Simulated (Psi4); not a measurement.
**HF/pcseg-4 (density fitting, sweep point 5) run of GeH3F (fluorogermane)**

What is the vertical ionisation energy of GeH3F (fluorogermane) at HF/pcseg-4 (density fitting, sweep point 5)? Input form: a Python script.

The calculation is run with Psi4 1.11.

### Step 1. The structure to begin with

The species is GeH3F (5 atoms), meant as a singlet with charge 0. As SMILES, `[F][GeH3]`. Geometry: relaxed at PBE0-D4/def2-TZVP.

Bond lengths: F1–Ge2 1.742 Å, Ge2–H3 1.533 Å, Ge2–H4 1.533 Å, Ge2–H5 1.533 Å. Angles: F1–Ge2–H3 106.2°, F1–Ge2–H4 106.2°, F1–Ge2–H5 106.3°, H3–Ge2–H4 112.5°, H3–Ge2–H5 112.5°, H4–Ge2–H5 112.5°.

### Step 2. The energy at HF/pcseg-4 (density fitting, sweep point 5)

File job.py:

```python
import psi4

psi4.set_memory(1600000000)
psi4.set_num_threads(1)
psi4.core.set_output_file('fgeh3.out', False)

molecule = psi4.geometry("""
0 1
F     -1.97759839     0.89629710     2.19623970
Ge     0.12887932    -0.07861261    -0.13757206
H      2.51522547    -0.96753978     1.24457363
H     -1.18637006    -2.22609737    -1.57074035
H      0.61434996     2.23667984    -1.81054660
units bohr
symmetry c1
""")

psi4.set_options({
    'basis': 'pcseg-4',
    'puream': True,
    'scf_type': 'df',
})

result = psi4.energy('hf', molecule=molecule)
print('E =', round(result, 9))
for k, v in sorted(psi4.core.scalar_variables().items()):
    print(f'{k:45s} {v:18.10f}')
```

Run with:

```bash
$ python job.py
```

fgeh3.out (excerpt; [...] marks lines left out):

```text
[...]
  Running in c1 symmetry.
[...]
  Nuclear repulsion =  126.699030089755894
[...]
  Multiplicity = 1
[...]
  Nalpha       = 22
  Nbeta        = 22
[...]
    Number of basis functions: 395
[...]
   @DF-RHF iter   1: -2175.37746696544900   -2.94335e+00   7.09082e-03 ADIIS/DIIS
[...]
   @DF-RHF iter   8: -2176.65528478209171   -5.15562e-07   3.38571e-07 DIIS
[...]
    Orbital Energies [Eh]
    ---------------------
    Doubly Occupied:
       1A   -405.170536     2A    -52.106920     3A    -46.194957
       4A    -46.194551     5A    -46.194550     6A    -26.250650
       7A     -7.205586     8A     -5.183417     9A     -5.181934
      10A     -5.181933    11A     -1.675252    12A     -1.659883
      13A     -1.659881    14A     -1.655157    15A     -1.655157
      16A     -1.522772    17A     -0.762630    18A     -0.628679
      19A     -0.628678    20A     -0.606906    21A     -0.486890
      22A     -0.486857
[...]
  @DF-RHF Final Energy: -2176.65528478209171
   => Energetics <=
    Nuclear Repulsion Energy =            126.6990300897558939
    One-Electron Energy =               -3290.1214523574712985
    Two-Electron Energy =                 986.7671374856231523
    Total Energy =                      -2176.6552847820921670
[...]
 Multipole Moments:
 ------------------------------------------------------------------------------------
     Multipole            Electronic (a.u.)      Nuclear  (a.u.)        Total (a.u.)
 ------------------------------------------------------------------------------------
 L = 1.  Multiply by 2.5417464519 to convert [e a0] to [Debye]
 Dipole X            :          0.3697481            0.2320869            0.6018350
 Dipole Y            :         -0.1705332           -0.1077987           -0.2783319
 Dipole Z            :         -0.4100949           -0.2568343           -0.6669292
 Magnitude           :                                                    0.9404619
[...]
```

The script printed:

```text
E = -2176.655284782
CURRENT ENERGY                                  -2176.6552847821
CURRENT REFERENCE ENERGY                        -2176.6552847821
DD SOLVATION ENERGY                                 0.0000000000
HF KINETIC ENERGY                                2178.9659237083
HF POTENTIAL ENERGY                             -4355.6212084904
HF TOTAL ENERGY                                 -2176.6552847821
HF VIRIAL RATIO                                     1.9989395709
NUCLEAR REPULSION ENERGY                          126.6990300898
ONE-ELECTRON ENERGY                             -3290.1214523575
PCM POLARIZATION ENERGY                             0.0000000000
PE ENERGY                                           0.0000000000
SCF ITERATION ENERGY                            -2176.6552847821
SCF ITERATIONS                                      8.0000000000
SCF TOTAL ENERGY                                -2176.6552847821
TWO-ELECTRON ENERGY                               986.7671374856
```

Wall time 9 s (1 thread of AMD EPYC 9R45 (Zen 5), shared host); peak memory 1.2 GiB.

### Step 3. The doublet cation, same level

File calc.py:

```python
import psi4

psi4.set_memory('1600 MB')
psi4.set_num_threads(1)
psi4.core.set_output_file('output.dat', False)

m = psi4.geometry("""
1 2
F     -1.97759839     0.89629710     2.19623970
Ge     0.12887932    -0.07861261    -0.13757206
H      2.51522547    -0.96753978     1.24457363
H     -1.18637006    -2.22609737    -1.57074035
H      0.61434996     2.23667984    -1.81054660
units au
symmetry c1
""")

psi4.set_options({
    'basis': 'pcseg-4',
    'reference': 'uhf',
    'puream': True,
    'scf_type': 'df',
    'maxiter': 150,
})

result = psi4.energy('hf', molecule=m)
print(f'total energy {result:.8f} hartree = {result * 27.211386:.5f} eV')
for k, v in sorted(psi4.core.scalar_variables().items()):
    print(f'{k:45s} {v:18.10f}')
```

Run with:

```bash
$ python calc.py
```

output.dat (excerpt; [...] marks lines left out):

```text
[...]
  Running in c1 symmetry.
[...]
  Nuclear repulsion =  126.699030089755894
[...]
  Multiplicity = 2
[...]
  Nalpha       = 22
  Nbeta        = 21
[...]
    Number of basis functions: 395
[...]
   @DF-UHF iter   1: -2175.04017096502639   -2.60605e+00   6.94375e-03 DIIS/ADIIS
[...]
   @DF-UHF iter  14: -2176.20731488375077   -8.36112e-07   9.30627e-07 DIIS
[...]
   @S^2 Observed:                8.131926115E-01
[...]
    Orbital Energies [Eh]
    ---------------------
    Alpha Occupied:
       1A   -405.477314     2A    -52.413568     3A    -46.503458
       4A    -46.500801     5A    -46.500155     6A    -26.502730
       7A     -7.511514     8A     -5.494930     9A     -5.485844
      10A     -5.484265    11A     -1.977153    12A     -1.970926
      13A     -1.963715    14A     -1.962566    15A     -1.958166
      16A     -1.770795    17A     -1.080290    18A     -0.917346
      19A     -0.881931    20A     -0.863087    21A     -0.844768
      22A     -0.759347
    Alpha Virtual:
      23A     -0.144211    24A     -0.122618    25A     -0.098124
[...]
  @DF-UHF Final Energy: -2176.20731488375077
   => Energetics <=
    Nuclear Repulsion Energy =            126.6990300897558939
    One-Electron Energy =               -3277.2971531805656014
    Two-Electron Energy =                 974.3908082070590808
    Total Energy =                      -2176.2073148837507688
  UHF NO Occupations:
  HONO-2 :   20  A 1.9990110
  HONO-1 :   21  A 1.9694743
[...]
 Multipole Moments:
 ------------------------------------------------------------------------------------
     Multipole            Electronic (a.u.)      Nuclear  (a.u.)        Total (a.u.)
 ------------------------------------------------------------------------------------
 L = 1.  Multiply by 2.5417464519 to convert [e a0] to [Debye]
 Dipole X            :          1.0572209            0.2320869            1.2893077
 Dipole Y            :         -0.8678069           -0.1077987           -0.9756056
 Dipole Z            :         -0.7496444           -0.2568343           -1.0064787
 Magnitude           :                                                    1.9044999
[...]
```

Standard output:

```text
total energy -2176.20731488 hartree = -59217.61726 eV
CURRENT ENERGY                                  -2176.2073148838
CURRENT REFERENCE ENERGY                        -2176.2073148838
DD SOLVATION ENERGY                                 0.0000000000
HF KINETIC ENERGY                                2178.6152441910
HF POTENTIAL ENERGY                             -4354.8225590748
HF TOTAL ENERGY                                 -2176.2073148838
HF VIRIAL RATIO                                     1.9988947432
NUCLEAR REPULSION ENERGY                          126.6990300898
ONE-ELECTRON ENERGY                             -3277.2971531806
PCM POLARIZATION ENERGY                             0.0000000000
PE ENERGY                                           0.0000000000
SCF ITERATION ENERGY                            -2176.2073148838
SCF ITERATIONS                                     14.0000000000
SCF TOTAL ENERGY                                -2176.2073148838
TWO-ELECTRON ENERGY                               974.3908082071
```

It took 17 s on 1 thread of AMD EPYC 9R45 (Zen 5), shared host; peak memory 1.2 GiB.

### Step 4. What came out

At HF/pcseg-4 (density fitting, sweep point 5):

| quantity | value |
| --- | --- |
| singlet GeH3F: total energy | -2176.65528 Eh |
| singlet GeH3F: dipole moment | 2.39 D |
| singlet GeH3F: HOMO energy | -13.25 eV |
| singlet GeH3F: LUMO energy | 1.46 eV |
| singlet GeH3F: HOMO–LUMO gap | 14.71 eV |
| doublet cation: total energy | -2176.20731 Eh |
| doublet cation: HOMO energy (highest over α and β) | -19.59 eV |
| doublet cation: LUMO energy (lowest over α and β) | -11.18 eV |
| doublet cation: ⟨S²⟩ | 0.813 |
| vertical ionisation energy (to the doublet cation) | 12.190 eV |

What this shows: The vertical ionisation energy comes to 12.19 eV (1176 kJ/mol). The negative HOMO energy of the first species, 13.25 eV, lies 1.06 eV above that difference.
